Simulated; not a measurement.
# Te8Mo3W: a closer look at a trial structure

This session takes a relaxed cell of Te8Mo3W and sets out to compute bands, density of states and charges, tighten the relaxation and test it by its phonons.

Computed with an electronic-structure code (DFT PBE, scalar-relativistic, plane waves, PAW, unless a step's input says otherwise).

1 further run of the same task is left out (set aside as unsound or not needed).

## Step 1: The starting structure

It takes space group P-6m2 (No. 187, hexagonal). The conventional cell has a = 3.557 Å, b = 3.557 Å, c = 30.774 Å, α = 90.00°, β = 90.00°, γ = 120.00°. Te (site symmetry 3m) has 3 Mo at 2.74 Å as nearest neighbours. Te (site symmetry 3m) is surrounded by 3 W at 2.74 Å. Mo (site symmetry -6m2) is surrounded by 6 Te at 2.74 Å. Mo (site symmetry 3m) has 6 Te at 2.74 Å as nearest neighbours. Around W (site symmetry -6m2) lie 6 Te at 2.74 Å.

Structure file:

```xyz
12
Lattice="3.5572 0.0000 0.0000 -1.7786 3.0806 0.0000 0.0000 0.0000 30.7738" Properties=species:S:1:pos:R:3 pbc="T T T"
Te    0.0000    2.0538    5.8939
Te    0.0000    2.0538   21.2643
Te    1.7786    1.0269   28.9587
Te    1.7786    1.0269   13.5791
Te    0.0000    2.0538    9.5095
Te    0.0000    2.0538   24.8799
Te    1.7786    1.0269    1.8151
Te    1.7786    1.0269   17.1947
Mo    0.0000    2.0538   15.3869
Mo    1.7786    1.0269    7.7016
Mo    1.7786    1.0269   23.0722
W     0.0000    2.0538    0.0000
```

It is the end of an earlier relaxation with the same method, from a generated guess; it needn't be the stable form of this composition. At a tolerance of 0.02 Å it has space group P-6m2 (No. 187); it has 28.10 Å³/atom, an uncorrected energy of -0.22 eV/atom over the elements.

## Step 2: Static run: bands, density of states and charges

input.yaml reads:

```yaml
crystal:
  lattice:
    - [3.5572153784, 0.0, 0.0]
    - [-1.7786076892, 3.0806388844, 0.0]
    - [0.0, 0.0, 30.773782801]
  atoms:
    - { symbol: Te, position: [0.3333333333, 0.6666666667, 0.1915220673] }
    - { symbol: Te, position: [0.3333333333, 0.6666666667, 0.6909882806] }
    - { symbol: Te, position: [0.6666666667, 0.3333333333, 0.9410176345] }
    - { symbol: Te, position: [0.6666666667, 0.3333333333, 0.4412539295] }
    - { symbol: Te, position: [0.3333333333, 0.6666666667, 0.3090117194] }
    - { symbol: Te, position: [0.3333333333, 0.6666666667, 0.8084779327] }
    - { symbol: Te, position: [0.6666666667, 0.3333333333, 0.0589823655] }
    - { symbol: Te, position: [0.6666666667, 0.3333333333, 0.5587460705] }
    - { symbol: Mo, position: [0.3333333333, 0.6666666667, 0.5] }
    - { symbol: Mo, position: [0.6666666667, 0.3333333333, 0.2502650249] }
    - { symbol: Mo, position: [0.6666666667, 0.3333333333, 0.7497349751] }
    - { symbol: W, position: [0.3333333333, 0.6666666667, 0.0] }
basis:
  ecutwfc: 420
kpoints:
  mp_grid: { grid: [12, 12, 1] }
  band_path:
    path:
      - [[0.0, 0.0, 0.0], [0.5, 0.0, 0.0], [0.33333333, 0.33333333, 0.0], [0.0, 0.0, 0.0], [0.0, 0.0, 0.5], [0.5, 0.0, 0.5], [0.33333333, 0.33333333, 0.5], [0.0, 0.0, 0.5]]
      - [[0.5, 0.0, 0.5], [0.5, 0.0, 0.0]]
      - [[0.33333333, 0.33333333, 0.5], [0.33333333, 0.33333333, 0.0]]
    npoints: 10
hamiltonian:
  xc: pbe
scf:
  occupations: { method: gaussian, width: 0.02 }
  n_extra_bands: 30
output:
  forces: true
  stress: true
  eigenvalues: true
  populations: true
  dos: { projected: true, de: 0.02, nscf_kmesh: { grid: [18, 18, 2] } }
  bader: false
  write_density: true
  write_potential: true
  elf: true
  volumetric_format: npy
```

Started as:

```console
dft run input.yaml --threads 4 --pin off --max-ram 8192MiB --backend cpu --events-out ev --progress --plain --runs-dir out
```

The program printed:

```text
Warning: RAYON_NUM_THREADS=4 ignored (pool sized by the plan → 4); use --threads N
scf.n_extra_bands = 30 over 92 filled bands (N_el = 184.0): the run solves 122 bands
Engine: dft, x86_64-unknown-linux-gnu
Pseudopotentials: kind: paw
Pseudopotential: Te, paw, valence charge 16, recommended cutoff 420 eV (normal), Te.paw
Pseudopotential: Mo, paw, valence charge 14, recommended cutoff 420 eV (normal), Mo.paw
Pseudopotential: W, paw, valence charge 14, recommended cutoff 420 eV (normal), W.paw
Functional definition: PBE
  parameter kappa = 0.804
  parameter beta = 0.06672455060314922
  exchange = pbe_x(kappa = kappa, mu = beta*pi^2/3)
  correlation = pbe_c(beta = beta)
Crystal: 12 atoms, lattice volume = 337.234 Å³
Basis set: ecut = 420 eV, 6529 PW (Γ), exchange–correlation on 48×48×432 points (8 copies of the dense FFT grid, shifted against one another)
Bands: 122, of which v1, the nominal top of the filled ones, is band 92 counted from 1 (91 counted from 0)
Symmetry: 12 space group operations
Space group: P-6m2 (ITA 187), of the structure as read, at distance tolerance 7.0e-5 Å
k-points: 19 of 144 (time reversal used)
Non-local potential: Te, projectors of the file, l = 0: 2, l = 1: 2, l = 2: 2, l = 3: 2
Non-local potential: Mo, projectors of the file, l = 0: 3, l = 1: 2, l = 2: 2, l = 3: 1
Non-local potential: W, projectors of the file, l = 0: 3, l = 1: 2, l = 2: 2, l = 3: 1
PAW form: soft (Blöchl's): semilocal exchange-correlation on the pseudo side does not see the compensation charge
PAW one-centre angular grid: Te, 590 points (default); XC on 64 Gauss nodes
PAW one-centre angular grid: Mo, 590 points (default); XC on 64 Gauss nodes
PAW one-centre angular grid: W, 590 points (default); XC on 64 Gauss nodes
Initial density: superposition of atomic densities (neutral atoms: chi_scale 0, normalization atom), corrected by the library's trained network
Initial wavefunctions: pseudopotential atomic-orbital guess
Functional: x = pbe(κ = 0.804, μ = 0.2195149727645171), c = pbe(β = 0.06672455060314922)
SCF iter   1: F=—  HF=-81095.153125 eV  |F-HF|=—  |Δ(HF+E_count)|=         —  Δρ=4.31e-3  dr2=4.76e-2  ethr=1.77e-3  ⟨swp⟩=6.3  Hψ=10192  notcnv=0  defer=137
preconditioner: auto → Resta (q_TF=auto, 2.466 Å⁻¹)  ε∞=4.8  [insulator: Δε(μ)=1.004 eV  Ē_g=8.763 eV  σ=0.020 eV  W_gap=1.00  n_scr=102 (ndim 8)  ℏωp=17.2 eV  f_vac=0.118  D(μ)=0.00/eV (n_scr^D=0)  ε∞_Penn≈4.8]
SCF iter   2: F=—  HF=-81095.164474 eV  |F-HF|=—  |Δ(HF+E_count)|=   1.13e-2  Δρ=2.50e-3  dr2=1.42e-2  ethr=2.59e-5  ⟨swp⟩=2.4  Hψ=3292  notcnv=0  defer=426
SCF iter   3: F=—  HF=-81095.169480 eV  |F-HF|=—  |Δ(HF+E_count)|=   5.01e-3  Δρ=1.30e-3  dr2=8.54e-3  ethr=7.72e-6  ⟨swp⟩=2.2  Hψ=2573  notcnv=0  defer=426
SCF iter   4: F=—  HF=-81095.170304 eV  |F-HF|=—  |Δ(HF+E_count)|=   8.24e-4  Δρ=3.25e-4  dr2=1.25e-3  ethr=4.64e-6  ⟨swp⟩=2.1  Hψ=2539  notcnv=0  defer=426
SCF iter   5: F=—  HF=-81095.170193 eV  |F-HF|=—  |Δ(HF+E_count)|=   1.11e-4  Δρ=1.52e-4  dr2=1.86e-4  ethr=6.81e-7  ⟨swp⟩=2.0  Hψ=2426  notcnv=0  defer=426
SCF iter   6: F=—  HF=-81095.170222 eV  |F-HF|=—  |Δ(HF+E_count)|=   2.88e-5  Δρ=5.68e-5  dr2=3.93e-5  ethr=1.01e-7  ⟨swp⟩=2.0  Hψ=2576  notcnv=0  defer=426
SCF iter   7: F=—  HF=-81095.170503 eV  |F-HF|=—  |Δ(HF+E_count)|=   2.81e-4  Δρ=3.46e-5  dr2=2.51e-5  ethr=2.14e-8  ⟨swp⟩=2.0  Hψ=2652  notcnv=0  defer=426
SCF iter   8: F=—  HF=-81095.170502 eV  |F-HF|=—  |Δ(HF+E_count)|=   1.11e-6  Δρ=1.21e-5  dr2=7.01e-7  ethr=1.36e-8  ⟨swp⟩=2.0  Hψ=2360  notcnv=0  defer=426
SCF iter   9: F=—  HF=-81095.170503 eV  |F-HF|=—  |Δ(HF+E_count)|=   7.68e-7  Δρ=5.12e-6  dr2=2.47e-7  ethr=3.81e-10  ⟨swp⟩=2.0  Hψ=2576  notcnv=0  defer=426
SCF iter  10: F=—  HF=-81095.170503 eV  |F-HF|=—  |Δ(HF+E_count)|=   4.73e-8  Δρ=4.79e-6  dr2=2.38e-7  ethr=5.43e-11  ⟨swp⟩=16.8  Hψ=17671  notcnv=0
SCF iter  11: F=-81095.170503 eV  HF=-81095.170503 eV  |F-HF|=1.80e-8  |Δ(HF+E_count)|=   3.01e-9  Δρ=1.77e-6  dr2=2.94e-8  ethr=5.43e-11  ⟨swp⟩=6.6  Hψ=11461  notcnv=0
SCF 1 converged in 11 iterations: F = -81095.170503 eV  dr2 = 2.94e-8
NSCF: frozen V_eff on 93 k-points
NSCF: frozen V_eff on 74 k-points
SCF converged after 11 iterations
Free energy (F): -81095.170503 eV
Harris-Foulkes:  -81095.170503 eV  (|F-HF|=1.80e-8)
Internal energy: -81095.170503 eV  (E = F + TS)
E sigma→0 (E₀):  -81095.170503 eV
Fermi energy:    11.101180 eV
--- Per-component energies (eV) ---
  E_band       = -2664.128417
  E_kinetic    = 3219.869230
  E_local      = -18448.978722  (includes V_loc(G=0)·N_el)
  E_nonlocal   = -2047.658883
  E_hartree    = 9986.725270
  E_xc         = -1811.229021
  E_vxc        = -1758.507289  (∫ρ·V_xc dr)
  E_paw        = -55469.124989  (= ΣΔE_a)
  E_vpaw       = -3602.298414  (= ΣTr[D̂ρ^β])
  E_aug_tail   = -0.001322  (compensation charges beyond the density's cutoff)
  E_ewald      = -16524.772066
  E_smearing   = -0.000000  (= −TS)
  E_closure    = -0.000000  (closes the sum)
  Σ components = -81095.170503   (vs F -81095.170503, Δ=0.00e0)
--- Forces (eV/Å), atoms counted from 1 ---
  atom   1  Te     0.00000000     0.00000000    -0.00108777
  atom   2  Te    -0.00000000     0.00000000    -0.00112065
  atom   3  Te     0.00000000    -0.00000000     0.00117115
  atom   4  Te     0.00000000    -0.00000000    -0.00105233
  atom   5  Te    -0.00000000     0.00000000     0.00112065
  atom   6  Te    -0.00000000     0.00000000     0.00108777
  atom   7  Te     0.00000000    -0.00000000    -0.00117115
  atom   8  Te     0.00000000    -0.00000000     0.00105233
  atom   9  Mo     0.00000000     0.00000000     0.00000000
  atom  10  Mo     0.00000000    -0.00000000     0.00016848
  atom  11  Mo     0.00000000    -0.00000000    -0.00016848
  atom  12  W     -0.00000000     0.00000000     0.00000000
  max |Σ_I F_I| component: 2.31e-17 eV/Å
--- Stress (GPa, compression-positive) ---
        0.002746       0.000000       0.000000
       -0.000000       0.002746       0.000000
        0.000000       0.000000      -0.003899
  P = ⅓ Tr σ = 0.0005 GPa (0.005 kbar)
--- Band table (eV; the first three rows and the last of 19) ---
  k-point 0: bands = ["-63.2390", "-50.2145", "-50.2144", "-50.2144", "-27.4862", "-27.4715", "-27.4715", "-26.0353", "-26.0353", "-26.0353", "-26.0353", "-26.0353", "-26.0353", "-26.0250", "-26.0250", "-26.0250", "-26.0250", "-26.0250", "-26.0250", "-25.9695", "-25.9695", "-25.9679", "-25.9679", "-25.9678", "-25.9678", "-25.9678", "-25.9678", "-25.9590", "-25.9590", "-25.9574", "-25.9574", "-25.9574", "-25.9574", "-25.9573", "-25.9573", "-25.9444", "-25.9442", "-25.9442", "-25.9357", "-25.9356", "-25.9355", "-25.9096", "-25.9096", "-25.8992", "-25.8980", "-25.8980", "-25.8906", "-24.3557", "-24.3556", "-24.3556", "-24.2317", "-24.2317", "-24.2317", "-24.2317", "-24.2317", "-24.2317", "-2.3386", "-2.0845", "-2.0568", "-2.0214", "-1.2196", "-1.1485", "-1.1237", "-1.0626", "4.9925", "5.3835", "5.5173", "5.7762", "8.0804", "8.6605", "8.6993", "8.8365", "8.8365", "8.8381", "8.8381", "8.8389", "8.8389", "8.8407", "8.8407", "9.5412", "9.6011", "9.6011", "9.6041", "9.6041", "9.6071", "9.6071", "9.7435", "9.7435", "9.7829", "10.2240", "10.2716", "10.4140", "13.4927", "13.4927", "13.5045", "13.5045", "13.5184", "13.5184", "13.6799", "13.6799", "13.7505", "13.7505", "13.7805", "13.7805", "13.7997", "13.7997", "13.9499", "13.9499", "15.3967", "15.9585", "16.1609", "16.5653", "17.1589", "17.2827", "17.3071", "17.7992", "18.3816", "18.4872", "18.5215", "18.6473", "19.5661", "19.5661"]
  k-point 1: bands = ["-63.2388", "-50.2140", "-50.2139", "-50.2139", "-27.4873", "-27.4771", "-27.4733", "-26.0347", "-26.0347", "-26.0346", "-26.0339", "-26.0339", "-26.0338", "-26.0260", "-26.0260", "-26.0259", "-26.0238", "-26.0238", "-26.0238", "-25.9684", "-25.9684", "-25.9683", "-25.9683", "-25.9682", "-25.9681", "-25.9681", "-25.9680", "-25.9596", "-25.9592", "-25.9591", "-25.9591", "-25.9582", "-25.9575", "-25.9575", "-25.9575", "-25.9438", "-25.9437", "-25.9436", "-25.9351", "-25.9350", "-25.9349", "-25.9097", "-25.9086", "-25.9006", "-25.8974", "-25.8967", "-25.8899", "-24.3515", "-24.3515", "-24.3515", "-24.2401", "-24.2401", "-24.2401", "-24.2333", "-24.2332", "-24.2332", "-2.2392", "-1.9912", "-1.9637", "-1.9284", "-1.1536", "-1.0835", "-1.0587", "-0.9990", "5.1059", "5.4877", "5.6193", "5.8788", "8.0092", "8.5211", "8.5444", "8.5759", "8.6257", "8.6311", "8.6318", "8.9126", "8.9147", "8.9164", "8.9217", "9.0454", "9.4752", "9.4789", "9.4826", "9.5990", "9.6081", "9.6299", "9.6753", "9.8007", "9.9932", "10.2280", "10.2657", "10.3630", "13.1272", "13.1273", "13.1360", "13.2332", "13.2782", "13.2963", "13.3498", "13.4426", "13.5379", "13.5499", "13.5741", "13.5788", "13.6178", "13.6179", "13.7577", "13.8038", "15.7907", "16.3262", "16.5141", "17.0019", "17.3909", "17.4591", "17.4712", "17.8864", "18.8530", "18.9254", "18.9614", "19.0163", "19.1789", "19.2257"]
  k-point 2: bands = ["-63.2382", "-50.2125", "-50.2125", "-50.2125", "-27.4922", "-27.4904", "-27.4780", "-26.0329", "-26.0329", "-26.0328", "-26.0300", "-26.0300", "-26.0299", "-26.0288", "-26.0288", "-26.0287", "-26.0205", "-26.0205", "-26.0204", "-25.9699", "-25.9699", "-25.9698", "-25.9687", "-25.9687", "-25.9687", "-25.9653", "-25.9648", "-25.9636", "-25.9636", "-25.9636", "-25.9614", "-25.9579", "-25.9578", "-25.9578", "-25.9561", "-25.9424", "-25.9423", "-25.9422", "-25.9332", "-25.9331", "-25.9330", "-25.9101", "-25.9055", "-25.9035", "-25.8959", "-25.8940", "-25.8881", "-24.3402", "-24.3402", "-24.3402", "-24.2630", "-24.2630", "-24.2630", "-24.2375", "-24.2375", "-24.2375", "-1.9502", "-1.7202", "-1.6935", "-1.6586", "-0.9622", "-0.8952", "-0.8706", "-0.8152", "5.4279", "5.7780", "5.9014", "6.1604", "7.7966", "7.8841", "8.0455", "8.0479", "8.0647", "8.1822", "8.1862", "8.4384", "9.1277", "9.1312", "9.1347", "9.1493", "9.1661", "9.1727", "9.1767", "9.2517", "9.4364", "9.5374", "9.5639", "9.7979", "9.9946", "10.0831", "10.1030", "10.1597", "12.3404", "12.4524", "12.4908", "12.6129", "12.6599", "12.7490", "12.7922", "13.0104", "13.0722", "13.1067", "13.1393", "13.3086", "13.7292", "13.7707", "13.8008", "14.0621", "16.1145", "16.6474", "16.8175", "17.5449", "17.9811", "17.9949", "18.0233", "18.0354", "18.2871", "18.4894", "18.4915", "18.6238", "18.6416", "18.6555"]
  k-point 18: bands = ["-63.2356", "-50.2057", "-50.2057", "-50.2057", "-27.5385", "-27.5266", "-27.5048", "-26.0377", "-26.0377", "-26.0377", "-26.0187", "-26.0186", "-26.0186", "-26.0146", "-26.0146", "-26.0145", "-26.0141", "-26.0141", "-26.0140", "-25.9861", "-25.9861", "-25.9860", "-25.9755", "-25.9755", "-25.9755", "-25.9625", "-25.9625", "-25.9625", "-25.9625", "-25.9624", "-25.9624", "-25.9595", "-25.9584", "-25.9564", "-25.9461", "-25.9380", "-25.9380", "-25.9380", "-25.9246", "-25.9246", "-25.9246", "-25.9154", "-25.9148", "-25.8882", "-25.8832", "-25.8827", "-25.8796", "-24.3340", "-24.3340", "-24.3340", "-24.2950", "-24.2950", "-24.2950", "-24.2871", "-24.2870", "-24.2870", "0.0797", "0.1564", "0.1564", "0.1566", "0.3262", "0.3845", "0.3845", "0.3846", "5.6771", "5.9445", "6.0194", "6.0394", "6.0706", "6.1645", "6.1666", "6.1681", "6.5987", "6.7036", "6.7353", "6.7736", "7.3652", "7.3731", "7.5007", "7.5113", "7.5463", "7.5560", "7.6938", "7.6976", "8.7366", "8.7392", "8.7616", "8.7649", "10.4392", "10.4705", "10.4996", "10.6526", "11.5499", "11.5505", "11.5512", "11.7187", "12.1566", "12.3336", "12.4470", "12.7785", "12.9211", "12.9382", "12.9476", "13.4247", "14.2434", "14.3543", "14.4088", "14.9093", "15.0503", "15.0823", "15.5296", "15.5305", "15.6400", "15.7786", "15.9424", "16.0466", "17.5699", "17.6175", "18.1406", "18.2037", "18.2953", "18.9759"]
--- Löwdin populations: 12 sites ---
  site symbol       q [e]
     0     Te     15.8889
     1     Te     15.8883
     2     Te     15.9451
     3     Te     15.8882
     4     Te     15.8883
     5     Te     15.8889
     6     Te     15.9451
     7     Te     15.8882
     8     Mo     14.0320
     9     Mo     14.0319
    10     Mo     14.0319
    11      W     13.8716
  spilling = 0.004412 (of n_electrons = 184.000000)
```

It took 4.7 min on 4 threads of Intel Xeon at 2.50GHz (Skylake/Cascade Lake), shared host; peak memory 2.7 GiB.

Site by site:

| atom | Löwdin electrons |
| --- | --- |
| Te1 | 15.89 |
| Te2 | 15.89 |
| Te3 | 15.95 |
| Te4 | 15.89 |
| Te5 | 15.89 |
| Te6 | 15.89 |
| Te7 | 15.95 |
| Te8 | 15.89 |
| Mo9 | 14.03 |
| Mo10 | 14.03 |
| Mo11 | 14.03 |
| W12 | 13.87 |

The Löwdin counts miss 0.81 of the 184 electrons, which the atomic orbitals do not span, so they are no charges.

bands.tsv at the labelled points (eV, zero at the valence-band top; the bands nearest the gap):

| point | band 89 | band 90 | band 91 | band 92 | band 93 | band 94 | band 95 | band 96 |
| --- | --- | --- | --- | --- | --- | --- | --- | --- |
| Γ | -0.87 | -0.43 | -0.38 | -0.24 | 2.84 | 2.84 | 2.85 | 2.85 |
| M | -0.56 | -0.52 | -0.50 | -0.47 | 1.21 | 1.22 | 1.22 | 1.48 |
| K | -0.21 | -0.18 | -0.15 | 0.00 | 0.90 | 0.90 | 0.90 | 1.07 |
| Γ | -0.87 | -0.43 | -0.38 | -0.24 | 2.84 | 2.84 | 2.85 | 2.85 |
| A | -0.65 | -0.60 | -0.31 | -0.25 | 2.84 | 2.84 | 2.85 | 2.85 |
| L | -0.56 | -0.53 | -0.49 | -0.47 | 1.21 | 1.22 | 1.22 | 1.49 |
| H | -0.21 | -0.19 | -0.15 | 0.00 | 0.90 | 0.90 | 0.90 | 1.07 |
| A | -0.65 | -0.60 | -0.31 | -0.25 | 2.84 | 2.84 | 2.85 | 2.85 |
| L | -0.56 | -0.53 | -0.49 | -0.47 | 1.21 | 1.22 | 1.22 | 1.49 |
| M | -0.56 | -0.52 | -0.50 | -0.47 | 1.21 | 1.22 | 1.22 | 1.48 |
| H | -0.21 | -0.19 | -0.15 | 0.00 | 0.90 | 0.90 | 0.90 | 1.07 |
| K | -0.21 | -0.18 | -0.15 | 0.00 | 0.90 | 0.90 | 0.90 | 1.07 |

Highest filled and lowest empty level along the path:

```
distance (1/Å)  highest filled (eV)  lowest empty (eV)
          0.00                -0.24               2.84
          0.41                -0.63               1.42
          0.82                -0.61               1.31
          1.14                -0.41               1.23
          1.37                -0.24               1.10
          1.61                 0.00               0.90
          2.08                -0.53               0.87
          2.55                -0.34               2.22
          2.81                -0.24               2.84
          2.85                -0.25               2.84
          2.89                -0.25               2.84
          3.30                -0.63               1.45
          3.70                -0.62               1.31
          4.03                -0.42               1.23
          4.26                -0.24               1.10
          4.50                 0.00               0.90
          4.97                -0.53               0.90
          5.44                -0.34               2.22
          5.68                -0.47               1.21
          5.73                -0.47               1.21
          5.77                -0.47               1.21
          5.80                 0.00               0.90
          5.84                 0.00               0.90
          5.88                 0.00               0.90
```

States per cell in windows of 1 eV, from dos.tsv and pdos.tsv (zero at the valence-band top):

```csv
from,to,total,Te 5p,Mo 4d,W 5d
-5,-4,9.53,6.47,1.84,0.48
-4,-3,9.73,6.19,1.85,0.64
-3,-2,10.29,5.70,3.22,0.96
-2,-1,14.67,8.17,4.50,1.32
-1,0,8.98,3.30,3.97,1.34
0,1,0.37,0.09,0.25,0.01
1,2,14.17,3.93,7.39,1.87
2,3,8.99,4.12,2.58,1.45
3,4,8.72,4.28,2.33,0.84
4,5,3.36,0.58,0.14,0.21
5,6,4.11,0.46,0.09,0.04
```

Below -5 eV lie 131 or so more states.

Density in a lattice plane of the grid's cell (edges 3.56 and 30.77 Å, at 0.667 of the third edge), which holds Te and Mo and W.

Ten even steps from '0' (0.02 e/Å³) to '9' (13.36 e/Å³):
```
000000
000000
000000
029200
000000
029200
000000
000000
000000
024200
000000
000000
000000
029200
000000
029200
000000
000000
000000
022200
```
Columns run along the first of these edges and rows up along the second, over one cell in 6 and 20 even steps from the bottom left corner. Atoms in the plane (fractional): Te at (0.33, 0.19), Te at (0.33, 0.69), Te at (0.33, 0.31), Te at (0.33, 0.81), Mo at (0.33, 0.50), W at (0.33, 0.00).

ELF in the same plane.

Values, 12 rows by 6 columns:
```
0.62 0.17 0.05 0.17 0.62 0.69
0.61 0.61 0.47 0.61 0.61 0.09
0.17 0.21 0.20 0.21 0.17 0.26
0.61 0.60 0.45 0.60 0.61 0.10
0.62 0.18 0.05 0.18 0.61 0.69
0.17 0.74 0.24 0.74 0.17 0.32
0.62 0.18 0.05 0.18 0.61 0.69
0.61 0.60 0.45 0.60 0.61 0.10
0.17 0.21 0.20 0.21 0.17 0.26
0.61 0.61 0.47 0.61 0.61 0.09
0.62 0.17 0.05 0.17 0.62 0.69
0.18 0.73 0.00 0.73 0.18 0.37
```
Columns run along the first of these edges and rows up along the second, over one cell in 6 and 12 even steps from the bottom left corner. Atoms in the plane (fractional): Te at (0.33, 0.19), Te at (0.33, 0.69), Te at (0.33, 0.31), Te at (0.33, 0.81), Mo at (0.33, 0.50), W at (0.33, 0.00).

Both are smooth fields of the valence electrons: close to the nuclei they are not physical.

Outside the cores ELF peaks at 0.85 beside Te, off the lines to its neighbours, 1.4 Å from Te; 0.67 on the Te–W line, 1.2 Å from Te; 0.65 on the Te–Mo line, 1.2 Å from Te.

[end of part 1 of 3]
